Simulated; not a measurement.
# Ru: a trial structure relaxed, part 3 of 4

Where does this trial cell of Ru go when cell and atoms are let free?

DFT PBE, scalar-relativistic, plane waves, PAW.

### Step 4. Spin check on a coarse mesh

The input, input.yaml:

```yaml
crystal:
  lattice:
    - [0.0, 3.5290697159, 3.5290697159]
    - [3.5290697159, 0.0, 3.5290697159]
    - [3.5290697159, 3.5290697159, 0.0]
  atoms:
    - { symbol: Ru, position: [0.125, 0.125, 0.125], spin: 1.0 }
    - { symbol: Ru, position: [0.125, 0.125, 0.625], spin: 1.0 }
    - { symbol: Ru, position: [0.125, 0.625, 0.125], spin: 1.0 }
    - { symbol: Ru, position: [0.625, 0.125, 0.125], spin: 1.0 }
    - { symbol: Ru, position: [0.5, 0.5, 0.5], spin: 1.0 }
    - { symbol: Ru, position: [0.75, 0.75, 0.75], spin: 1.0 }
basis:
  ecutwfc: 420
kpoints:
  mp_grid: { grid: [4, 4, 4] }
hamiltonian:
  xc: pbe
scf:
  occupations: { method: gaussian, width: 0.1 }
  lower_state_search: "off"
output:
  forces: true
  stress: true
  eigenvalues: true
  populations: true
magnetization:
  spin_polarized: true
```

Launch:

```
dft run input.yaml --threads 1 --pin off --max-ram 2560MiB --backend cpu --events-out ev --progress --plain --runs-dir out
```

Log, cut to the lines that bear on the results:

```text
[...]
SCF converged after 19 iterations
Magnetization: 1.5230 μB (48.7615 up, 47.2385 down)
Absolute magnetization: 1.5314 μB (∫|ρ↑−ρ↓|, with the PAW one-centre terms)
Spin contamination: 0.0055 ħ² per cell (⟨S²⟩ above its minimum at these occupations)
[...]
       -0.000000       0.174191      -0.000000
        0.000000      -0.000000       0.174191
  P = ⅓ Tr σ = 0.1742 GPa (1.742 kbar)
--- Band table (eV; the first three rows and the last of 16) ---
[...]
--- Löwdin populations: 6 sites ---
  site symbol       q [e]    m [muB]
     0     Ru     15.9198     0.2562
     1     Ru     15.9198     0.2562
     2     Ru     15.9198     0.2562
     3     Ru     15.9198     0.2562
     4     Ru     15.9098     0.2525
     5     Ru     15.9098     0.2525
  spilling = 0.005219 (of n_electrons = 96.000000)
```

Wall time 26 s (1 thread of Arm Neoverse N1, shared host); peak memory 0.38 GiB.

Per atom:

```tsv
atom	moment in the atom's sphere (μB)	Löwdin electrons
Ru1	0.23	15.92
Ru2	0.23	15.92
Ru3	0.23	15.92
Ru4	0.23	15.92
Ru5	0.25	15.91
Ru6	0.25	15.91
```

The Löwdin counts miss 0.50 of the 96 electrons, which the atomic orbitals do not span, so they are no charges.

The same cell is solved with trial moments on Ru. The largest site moment that stays is 0.25 μB and the cell's total 1.52 μB. The workflow keeps spin only above 0.25 μB on a site, so the next run goes without spin, although a moment survived, so a magnetic state may lie a little lower.

### Step 5. Relaxation on the finer mesh

The end of the coarse run is made exact in the group found at a tolerance of 0.06 Å and reduced to its primitive cell.

The input, input.yaml:

```yaml
crystal:
  lattice:
    - [0.0, 3.5290697159, 3.5290697159]
    - [3.5290697159, 0.0, 3.5290697159]
    - [3.5290697159, 3.5290697159, 0.0]
  atoms:
    - { symbol: Ru, position: [0.125, 0.125, 0.125] }
    - { symbol: Ru, position: [0.125, 0.125, 0.625] }
    - { symbol: Ru, position: [0.125, 0.625, 0.125] }
    - { symbol: Ru, position: [0.625, 0.125, 0.125] }
    - { symbol: Ru, position: [0.5, 0.5, 0.5] }
    - { symbol: Ru, position: [0.75, 0.75, 0.75] }
basis:
  ecutwfc: 420
kpoints:
  mp_grid: { grid: [10, 10, 10] }
hamiltonian:
  xc: pbe
scf:
  occupations: { method: gaussian, width: 0.1 }
output:
  forces: true
  stress: true
  eigenvalues: true
  write_density: true
  write_potential: true
  elf: true
  volumetric_format: npy
relax:
  adjacent_minimum: "off"
  f_tol: 0.01
  max_steps: 80
  cell: { stress_tol: 0.05 }
```

Launch:

```
dft run input.yaml --threads 1 --pin off --max-ram 2560MiB --backend cpu --events-out ev --progress --plain --runs-dir out
```

Log:

```text
Warning: RAYON_NUM_THREADS=1 ignored (pool sized by the plan → 1); use --threads N
Engine: dft, aarch64-unknown-linux-gnu
Pseudopotentials: kind: paw
Pseudopotential: Ru, paw, valence charge 16, recommended cutoff 420 eV (normal), Ru.paw
Functional definition: PBE
  parameter kappa = 0.804
  parameter beta = 0.06672455060314922
  exchange = pbe_x(kappa = kappa, mu = beta*pi^2/3)
  correlation = pbe_c(beta = beta)
Crystal: 6 atoms, lattice volume = 87.904 Å³
Basis set: ecut = 420 eV, 1759 PW (Γ), exchange–correlation on 72×72×72 points (8 copies of the dense FFT grid, shifted against one another)
Bands: 58, of which v1, the nominal top of the filled ones, is band 48 counted from 1 (47 counted from 0)
Symmetry: 48 space group operations
Space group: Fd-3m (ITA 227), of the structure as read, at distance tolerance 4.4e-5 Å
k-points: 47 of 1000
Non-local potential: Ru, projectors of the file, l = 0: 3, l = 1: 2, l = 2: 2, l = 3: 1
PAW form: soft (Blöchl's): semilocal exchange-correlation on the pseudo side does not see the compensation charge
PAW one-centre angular grid: Ru, 590 points (default); XC on 64 Gauss nodes
Initial density: superposition of atomic densities (neutral atoms: chi_scale 0, normalization atom), corrected by the library's trained network
Initial wavefunctions: pseudopotential atomic-orbital guess
Functional: x = pbe(κ = 0.804, μ = 0.2195149727645171), c = pbe(β = 0.06672455060314922)
SCF iter   1: F=—  HF=-35268.381918 eV  |F-HF|=—  |Δ(HF+E_count)|=         —  Δρ=6.85e-3  dr2=4.15e-2  ethr=1.77e-3  ⟨swp⟩=5.0  Hψ=8480  notcnv=0
preconditioner: auto → Kerker (q_TF=auto, 2.769 Å⁻¹)  [metal: Δε(μ)=0.011 eV  Ē_g=4.517 eV  σ=0.100 eV  W_gap=0.06  n_scr=26 (ndim 8)  ℏωp=27.4 eV  f_vac=0.000  D(μ)=12.14/eV (n_scr^D=168)]
SCF iter   2: F=—  HF=-35268.382595 eV  |F-HF|=—  |Δ(HF+E_count)|=   6.77e-4  Δρ=3.42e-3  dr2=8.92e-3  ethr=4.32e-5  ⟨swp⟩=2.0  Hψ=3798  notcnv=0
SCF iter   3: F=—  HF=-35268.382861 eV  |F-HF|=—  |Δ(HF+E_count)|=   2.66e-4  Δρ=5.57e-4  dr2=1.45e-4  ethr=9.29e-6  ⟨swp⟩=2.3  Hψ=4438  notcnv=0
SCF iter   4: F=—  HF=-35268.382866 eV  |F-HF|=—  |Δ(HF+E_count)|=   5.62e-6  Δρ=1.07e-4  dr2=6.55e-6  ethr=1.51e-7  ⟨swp⟩=2.4  Hψ=4678  notcnv=0
SCF iter   5: F=—  HF=-35268.382865 eV  |F-HF|=—  |Δ(HF+E_count)|=   1.12e-6  Δρ=2.91e-5  dr2=2.83e-7  ethr=6.82e-9  ⟨swp⟩=2.0  Hψ=3972  notcnv=0
SCF iter   6: F=-35268.382865 eV  HF=-35268.382865 eV  |F-HF|=4.13e-9  |Δ(HF+E_count)|=   1.64e-7  Δρ=5.56e-6  dr2=1.31e-8  ethr=1.04e-10  ⟨swp⟩=10.4  Hψ=17074  notcnv=0
SCF 1 converged in 6 iterations: F = -35268.382865 eV  dr2 = 1.31e-8
relax step   1: F+E_penalty+E_count = -35268.38286549 eV  Δ(F+E_penalty+E_count) = +0.000e0 eV  max|allowed force component| = 2.795e-18 eV/Å  Δτ_max = 0.0000 Å  P = +0.139 GPa  Ω = 87.904 Å³  (6 SCF iters, dr2 threshold 1.00e-7 eV, accepted)
Crystal: 6 atoms, lattice volume = 87.998 Å³
Initial density: handed on by an earlier stage of this run
Initial wavefunctions: those handed on with the density
iter 1 solved again at ethr=3.57e-8 eV; its pass at ethr=3.10e-3 eV (dr2=3.43e-5 eV) is discarded
SCF iter   1: F=—  HF=-35268.382822 eV  |F-HF|=—  |Δ(HF+E_count)|=         —  Δρ=1.45e-4  dr2=3.32e-5  ethr=3.57e-8  ⟨swp⟩=2.2  Hψ=10120  notcnv=0
preconditioner: auto → Kerker (q_TF=auto, 2.768 Å⁻¹)  [metal: Δε(μ)=0.003 eV  Ē_g=4.515 eV  σ=0.100 eV  W_gap=0.02  n_scr=26 (ndim 8)  ℏωp=27.4 eV  f_vac=0.000  D(μ)=12.07/eV (n_scr^D=168)]
SCF iter   2: F=—  HF=-35268.382820 eV  |F-HF|=—  |Δ(HF+E_count)|=   2.89e-6  Δρ=6.86e-5  dr2=7.09e-6  ethr=3.46e-8  ⟨swp⟩=1.0  Hψ=2726  notcnv=0
SCF iter   3: F=—  HF=-35268.382819 eV  |F-HF|=—  |Δ(HF+E_count)|=   4.31e-7  Δρ=1.15e-5  dr2=8.96e-8  ethr=7.39e-9  ⟨swp⟩=1.2  Hψ=2747  notcnv=0
iter 4 did not close the SCF: its close was put off for the readings that it lacked (scf_convergence_deferred on its scf_iter line)
SCF iter   4: F=-35268.382819 eV  HF=-35268.382819 eV  |F-HF|=3.35e-10  |Δ(HF+E_count)|=   4.99e-9  Δρ=1.18e-6  dr2=6.53e-10  ethr=9.33e-11  ⟨swp⟩=2.3  Hψ=3649  notcnv=0
iter 5 did not close the SCF: its close was put off for the readings that it lacked (scf_convergence_deferred on its scf_iter line)
SCF iter   5: F=-35268.382819 eV  HF=-35268.382819 eV  |F-HF|=3.64e-11  |Δ(HF+E_count)|=  6.84e-10  Δρ=3.02e-7  dr2=8.12e-11  ethr=1.00e-12  ⟨swp⟩=2.3  Hψ=4880  notcnv=0
SCF iter   6: F=-35268.382819 eV  HF=-35268.382819 eV  |F-HF|=0.00e0  |Δ(HF+E_count)|=  7.28e-12  Δρ=4.36e-8  dr2=8.08e-13  ethr=1.00e-12  ⟨swp⟩=4.0  Hψ=11814  notcnv=0
SCF 2 converged in 6 iterations: F = -35268.382819 eV  dr2 = 8.08e-13
relax step   2: F+E_penalty+E_count = -35268.38281918 eV  Δ(F+E_penalty+E_count) = +4.631e-5 eV  max|allowed force component| = 1.831e-17 eV/Å  Δτ_max = 0.0000 Å  P = -0.145 GPa  Ω = 87.998 Å³  energy of the carried Pulay correction = -4.442e-5 eV  (6 SCF iters, rejected (line search))
Crystal: 6 atoms, lattice volume = 87.950 Å³
iter 1 solved again at ethr=9.41e-9 eV; its pass at ethr=3.10e-3 eV (dr2=9.03e-6 eV) is discarded
SCF iter   1: F=—  HF=-35268.382869 eV  |F-HF|=—  |Δ(HF+E_count)|=         —  Δρ=7.47e-5  dr2=8.73e-6  ethr=9.41e-9  ⟨swp⟩=2.2  Hψ=10115  notcnv=0
preconditioner: auto → Kerker (q_TF=auto, 2.768 Å⁻¹)  [metal: Δε(μ)=0.003 eV  Ē_g=4.519 eV  σ=0.100 eV  W_gap=0.02  n_scr=26 (ndim 8)  ℏωp=27.4 eV  f_vac=0.000  D(μ)=12.05/eV (n_scr^D=168)]
SCF iter   2: F=—  HF=-35268.382864 eV  |F-HF|=—  |Δ(HF+E_count)|=   5.77e-6  Δρ=3.56e-5  dr2=1.90e-6  ethr=9.09e-9  ⟨swp⟩=1.0  Hψ=2726  notcnv=0
SCF iter   3: F=—  HF=-35268.382864 eV  |F-HF|=—  |Δ(HF+E_count)|=   1.17e-7  Δρ=5.88e-6  dr2=2.40e-8  ethr=1.98e-9  ⟨swp⟩=1.2  Hψ=2745  notcnv=0
SCF iter   4: F=—  HF=-35268.382864 eV  |F-HF|=—  |Δ(HF+E_count)|=  9.02e-10  Δρ=6.06e-7  dr2=1.80e-10  ethr=2.50e-11  ⟨swp⟩=2.5  Hψ=3934  notcnv=0
iter 5 did not close the SCF: its close was put off for the readings that it lacked (scf_convergence_deferred on its scf_iter line)
SCF iter   5: F=-35268.382864 eV  HF=-35268.382864 eV  |F-HF|=1.46e-11  |Δ(HF+E_count)|=  1.31e-10  Δρ=1.46e-7  dr2=1.76e-11  ethr=1.00e-12  ⟨swp⟩=1.4  Hψ=2851  notcnv=0
SCF iter   6: F=-35268.382864 eV  HF=-35268.382864 eV  |F-HF|=2.18e-11  |Δ(HF+E_count)|=  7.28e-12  Δρ=2.06e-8  dr2=2.18e-13  ethr=1.00e-12  ⟨swp⟩=4.0  Hψ=11711  notcnv=0
SCF 3 converged in 6 iterations: F = -35268.382864 eV  dr2 = 2.18e-13
relax step   3: F+E_penalty+E_count = -35268.38286352 eV  Δ(F+E_penalty+E_count) = +1.971e-6 eV  max|allowed force component| = 2.891e-17 eV/Å  Δτ_max = 0.0000 Å  P = -0.000 GPa  Ω = 87.950 Å³  energy of the carried Pulay correction = -2.173e-5 eV  (6 SCF iters, accepted)
Initial wavefunctions: pseudopotential atomic-orbital guess (no wavefunctions were taken with the density)
iter 1 solved again at ethr=1.40e-7 eV; its pass at ethr=3.10e-3 eV (dr2=1.34e-4 eV) is discarded
SCF iter   1: F=—  HF=-35268.382887 eV  |F-HF|=—  |Δ(HF+E_count)|=         —  Δρ=1.63e-6  dr2=1.08e-9  ethr=1.40e-7  ⟨swp⟩=3.0  Hψ=16093  notcnv=0
eigensolver tolerance schedule: the retry pair's looser diagonalisation over-reported the residual by 124583.19 of it (diagonalisation noise at an unbounded share of the residual, at the tolerance the schedule requests for it); recorded, not acted on — ethr = c·dr2/N_el stays at c = 1.0e-1
SCF iter   2: F=—  HF=-35268.382886 eV  |F-HF|=—  |Δ(HF+E_count)|=   1.76e-6  Δρ=1.08e-6  dr2=2.82e-10  ethr=1.12e-12  ⟨swp⟩=3.5  Hψ=7348  notcnv=0
SCF iter   3: F=—  HF=-35268.382886 eV  |F-HF|=—  |Δ(HF+E_count)|=  2.18e-11  Δρ=5.73e-7  dr2=8.75e-11  ethr=1.00e-12  ⟨swp⟩=1.0  Hψ=2726  notcnv=0
iter 4 did not close the SCF: its close was put off for the readings that it lacked (scf_convergence_deferred on its scf_iter line)
SCF iter   4: F=-35268.382886 eV  HF=-35268.382886 eV  |F-HF|=0.00e0  |Δ(HF+E_count)|=    0.00e0  Δρ=5.23e-8  dr2=1.63e-12  ethr=1.00e-12  ⟨swp⟩=1.0  Hψ=2726  notcnv=0
iter 5 did not close the SCF: its close was put off for the readings that it lacked (scf_convergence_deferred on its scf_iter line)
SCF iter   5: F=-35268.382886 eV  HF=-35268.382886 eV  |F-HF|=0.00e0  |Δ(HF+E_count)|=    0.00e0  Δρ=1.30e-8  dr2=2.85e-13  ethr=1.00e-12  ⟨swp⟩=1.0  Hψ=2726  notcnv=0
iter 6 did not close the SCF: its close was put off for the readings that it lacked (scf_convergence_deferred on its scf_iter line)
SCF iter   6: F=-35268.382886 eV  HF=-35268.382886 eV  |F-HF|=1.46e-11  |Δ(HF+E_count)|=    0.00e0  Δρ=5.47e-9  dr2=4.11e-14  ethr=1.00e-12  ⟨swp⟩=1.0  Hψ=2726  notcnv=0
iter 7 did not close the SCF: its close was put off for the readings that it lacked (scf_convergence_deferred on its scf_iter line)
SCF iter   7: F=-35268.382886 eV  HF=-35268.382886 eV  |F-HF|=7.28e-12  |Δ(HF+E_count)|=    0.00e0  Δρ=2.70e-9  dr2=9.47e-15  ethr=1.00e-12  ⟨swp⟩=1.0  Hψ=2726  notcnv=0
SCF iter   8: F=-35268.382886 eV  HF=-35268.382886 eV  |F-HF|=0.00e0  |Δ(HF+E_count)|=  7.28e-12  Δρ=1.39e-9  dr2=2.13e-15  ethr=1.00e-12  ⟨swp⟩=2.0  Hψ=7884  notcnv=0
SCF 4 converged in 8 iterations: F = -35268.382886 eV  dr2 = 2.13e-15
relax step   4: F+E_penalty+E_count = -35268.38288559 eV  Δ(F+E_penalty+E_count) = -2.206e-5 eV  max|allowed force component| = 2.939e-17 eV/Å  Δτ_max = 0.0000 Å  P = -0.001 GPa  Ω = 87.950 Å³  stress off target by 5.45e-4 GPa  SCF on the basis re-selected at this cell (its energy is not comparable with the rows above)  (8 SCF iters)
basis re-selected at this cell: Δ(F+E_penalty+E_count) = -2.206e-5 eV, ΔP = -0.000 GPa vs the last step (what re-selecting the basis moved, of the pressure what is left beyond the Pulay correction that the steps carried, after the strain that the cell walked since its last selection, with what the two solves' SCF thresholds leave and, on support functions, any second-order correction that the steps lacked; it is no measure of the basis error at this ecutwfc). This SCF's stress stands 5.45e-4 GPa from its target on what of the cell is left free (relax.cell.stress_tol is 5.00e-2 GPa) and its largest allowed force component is 2.94e-17 eV/Å (relax.f_tol is 1.00e-2 eV/Å): within both
SCF converged after 8 iterations
Free energy (F): -35268.382886 eV
Harris-Foulkes:  -35268.382886 eV  (|F-HF|=0.00e0)
Internal energy: -35268.322623 eV  (E = F + TS)
E sigma→0 (E₀):  -35268.352754 eV
Entropy (-TS):   -0.060263 eV (-10.044 meV/atom)
Fermi energy:    21.592847 eV
--- Per-component energies (eV) ---
  E_band       = -501.321461
  E_kinetic    = 3081.633365
  E_local      = -8313.052145  (includes V_loc(G=0)·N_el)
  E_nonlocal   = 2064.581594
  E_hartree    = 2714.201948
  E_xc         = -1139.341430
  E_vxc        = -1429.944437  (∫ρ·V_xc dr)
  E_paw        = -20766.498963  (= ΣΔE_a)
  E_vpaw       = -1332.942709  (= ΣTr[D̂ρ^β])
  E_aug_tail   = -0.001023  (compensation charges beyond the density's cutoff)
  E_ewald      = -12909.845969
  E_smearing   = -0.060263  (= −TS)
  E_closure    = -0.000000  (closes the sum)
  Σ components = -35268.382886   (vs F -35268.382886, Δ=0.00e0)
--- Forces (eV/Å), atoms counted from 1 ---
  atom   1  Ru     0.00000000    -0.00000000    -0.00000000
  atom   2  Ru     0.00000000    -0.00000000     0.00000000
  atom   3  Ru     0.00000000    -0.00000000    -0.00000000
  atom   4  Ru     0.00000000    -0.00000000    -0.00000000
  atom   5  Ru    -0.00000000     0.00000000     0.00000000
  atom   6  Ru    -0.00000000    -0.00000000    -0.00000000
  max |Σ_I F_I| component: 3.47e-18 eV/Å
--- Stress (GPa, compression-positive) ---
       -0.000545      -0.000000       0.000000
       -0.000000      -0.000545      -0.000000
        0.000000      -0.000000      -0.000545
  P = ⅓ Tr σ = -0.0005 GPa (-0.005 kbar)
--- Band table (eV; the first three rows and the last of 47) ---
  k-point 0: bands = ["-51.7307", "-51.4485", "-51.4485", "-51.4485", "-51.1855", "-51.1675", "-22.8969", "-22.0000", "-22.0000", "-22.0000", "-21.6718", "-21.6718", "-21.1784", "-21.1784", "-21.1784", "-21.1484", "-21.1484", "-21.1484", "-21.0777", "-21.0777", "-21.0777", "-20.9634", "-20.9634", "-20.9634", "13.5062", "14.3434", "15.6544", "15.6544", "15.6544", "17.0007", "17.0007", "17.0007", "17.0042", "17.0042", "18.7023", "18.7023", "19.6565", "19.6565", "19.6565", "19.6995", "19.6995", "19.6995", "20.1999", "20.1999", "21.3652", "21.3652", "21.3652", "22.2176", "22.2176", "22.2176", "22.8288", "22.8288", "24.3969", "24.4869", "24.4869", "24.4869", "26.3969", "26.3969"]
  k-point 1: bands = ["-51.7255", "-51.4537", "-51.4485", "-51.4485", "-51.1853", "-51.1679", "-22.8712", "-21.9933", "-21.9879", "-21.9879", "-21.6689", "-21.6689", "-21.1857", "-21.1775", "-21.1775", "-21.1510", "-21.1482", "-21.1482", "-21.0902", "-21.0902", "-21.0776", "-20.9909", "-20.9684", "-20.9684", "13.6175", "14.4451", "15.6906", "15.7234", "15.7234", "16.9207", "17.0126", "17.0126", "17.0620", "17.0620", "18.7280", "18.7280", "19.5511", "19.5808", "19.5808", "19.7014", "19.7014", "19.7169", "20.1853", "20.1853", "21.3516", "21.3895", "21.3895", "21.9825", "22.2366", "22.2366", "22.7173", "22.7173", "24.1624", "24.1624", "24.4868", "24.4991", "25.8350", "26.5923"]
  k-point 2: bands = ["-51.7110", "-51.4685", "-51.4485", "-51.4485", "-51.1847", "-51.1690", "-22.8004", "-21.9711", "-21.9566", "-21.9566", "-21.6562", "-21.6562", "-21.2340", "-21.1883", "-21.1883", "-21.1559", "-21.1559", "-21.1445", "-21.1068", "-21.1068", "-21.0776", "-21.0549", "-20.9814", "-20.9814", "13.9217", "14.7409", "15.7812", "15.9116", "15.9116", "16.7582", "17.0577", "17.0577", "17.2310", "17.2310", "18.7586", "18.7586", "19.2237", "19.4011", "19.4011", "19.7150", "19.7150", "19.7957", "20.1255", "20.1255", "21.3163", "21.3535", "21.4823", "21.4823", "22.2219", "22.2219", "22.4736", "22.4736", "23.5154", "23.5154", "24.2591", "24.4865", "25.1984", "26.7550"]
  k-point 46: bands = ["-51.5897", "-51.5897", "-51.4490", "-51.4490", "-51.1778", "-51.1778", "-22.2310", "-22.2310", "-21.7193", "-21.7193", "-21.5533", "-21.5533", "-21.5180", "-21.5180", "-21.2541", "-21.2541", "-21.1530", "-21.1530", "-21.1193", "-21.1193", "-21.1005", "-21.1005", "-21.0795", "-21.0795", "16.2310", "16.2310", "16.4306", "16.4306", "16.8888", "16.8888", "17.2666", "17.2666", "17.8223", "17.8223", "18.0259", "18.0259", "18.5256", "18.5256", "19.1181", "19.1181", "19.2125", "19.2125", "20.2892", "20.2892", "20.8040", "20.8040", "21.0630", "21.0630", "21.7369", "21.7369", "22.0520", "22.0520", "22.3582", "22.3582", "22.9092", "22.9092", "23.7876", "23.7876"]
--- Relaxed structure (3 steps of the walk, 2 accepted, 1 SCFs on fresh bases) ---
  F+E_penalty+E_count = -35268.38288559 eV   max|allowed force component| = 2.939e-17 eV/Å   (the final SCF, on the basis selected at the relaxed cell)
  cell:  # Å, volume = 87.9501 Å³
    - [5.09537203289559e-35, 3.529681518186174, 3.529681518186174]
    - [3.529681518186174, 9.394592185651244e-35, 3.529681518186174]
    - [3.529681518186174, 3.529681518186174, -6.369215041119485e-36]
  atoms:
    - { symbol: Ru, position: [0.12499999999999999, 0.12499999999999999, 0.12499999999999999] }
    - { symbol: Ru, position: [0.12499999999999999, 0.12499999999999999, 0.6249999999999999] }
    - { symbol: Ru, position: [0.125, 0.6249999999999999, 0.125] }
    - { symbol: Ru, position: [0.6249999999999999, 0.125, 0.125] }
    - { symbol: Ru, position: [0.49999999999999994, 0.49999999999999994, 0.49999999999999994] }
    - { symbol: Ru, position: [0.7499999999999999, 0.7499999999999999, 0.7499999999999999] }
```

It took 1.8 min on 1 thread of Arm Neoverse N1, shared host; peak memory 0.46 GiB.

Relaxation path:

| step | E - E(step 1) (eV/cell) | largest force component (eV/Å) | pressure (GPa) | volume (Å³) |
| --- | --- | --- | --- | --- |
| 1 | 0.0000 | 0.0000 | 0.14 | 87.90 |
| 2 | 0.0000 | 0.0000 | -0.14 | 88.00 |
| 3 | 0.0000 | 0.0000 | 0.00 | 87.95 |
| 4 | 0.0000 | 0.0000 | 0.00 | 87.95 |

Step 1 is the start. Step 4 repeats the geometry before it on a plane-wave basis chosen anew for that cell, so its energy need not be comparable with the rows above. Step 2 was tried and not accepted.

Lengths and angles in the start's conventional setting:

|  | before | after | change |
| --- | --- | --- | --- |
| a (Å) | 7.058 | 7.059 | 0.0 % |
| b (Å) | 7.058 | 7.059 | 0.0 % |
| c (Å) | 7.058 | 7.059 | 0.0 % |
| volume (Å³/atom) | 14.65 | 14.66 | +0.1 % |
| shortest distance (Å) | 2.495 | 2.496 | 0.0 % |
| space group (0.01 Å) | Fd-3m | Fd-3m | same |

The run keeps the 48 symmetry operations of the start, so it could not have lowered the symmetry.

The maps below are laid out on this run's own conventional cell (a, b, c = 7.059, 7.059, 7.059 Å).

Density in a lattice plane of the grid's cell (edges 7.06 and 7.06 Å, at 0.125 of the third edge), which holds Ru.

Ten even steps from ' ' (0.20 e/Å³) to '@' (9.56 e/Å³):
```
                                      ..==++==::
                                      ==%%@@%%==
                                      ==%%@@%%==
                                      ::==++==..
            ..                                  
                          ..==++==::            
                          ==%%@@%%==            
                          ==%%@@%%==            
                          ::==++==..            
..                                              
              ..==++==::                        
              ==%%@@%%==                        
              ==%%@@%%==                        
              ::==++==..                        
                                    ..          
  ..==++==::                                    
  ==%%@@%%==                                    
  ==%%@@%%==                                    
  ::==++==..                                    
                        ..                      
```
Columns run along the first of these edges and rows up along the second, over one cell in 24 and 20 even steps from the bottom left corner. Atoms in the plane (fractional): Ru at (0.12, 0.12), Ru at (0.62, 0.62), Ru at (0.38, 0.37), Ru at (0.88, 0.88).

ELF in the same plane.

Ten even steps from ' ' (0.21) to '@' (0.66):
```
......    ......      ..::..    ..    ++@@@@@@++
::  ::::....                  ....  ::@@%%==%%@@
::  ....                  ....::::  ::@@%%==%%@@
    ..    ..::..      ......    ......++@@@@@@++
  ....    ::--::    ....    ::--::......::--::  
....      ..::..    ..    ++@@@@@@++......    ..
                  ....  ::@@%%==%%@@::  ::::....
              ....::::  ::@@%%==%%@@::  ....    
::..      ......    ......++@@@@@@++    ..    ..
--::    ....    ::--::......::--::    ....    ::
::..    ..    ++@@@@@@++......    ......      ..
      ....  ::@@%%==%%@@::  ::::....            
  ....::::  ::@@%%==%%@@::  ....                
....    ......++@@@@@@++    ..    ..::..      ..
    ::--::......::--::    ....    ::--::    ....
  ++@@@@@@++......    ......      ..::..    ..  
::@@%%==%%@@::  ::::....                  ....  
::@@%%==%%@@::  ....                  ....::::  
..++@@@@@@++    ..    ..::..      ......    ....
....::--::    ....    ::--::    ....    ::--::..
```
Columns run along the first of these edges and rows up along the second, over one cell in 24 and 20 even steps from the bottom left corner. Atoms in the plane (fractional): Ru at (0.12, 0.12), Ru at (0.62, 0.62), Ru at (0.38, 0.37), Ru at (0.88, 0.88).

Both are smooth fields of the valence electrons: close to the nuclei they are not physical.

(Continued in part 4 of 4.)
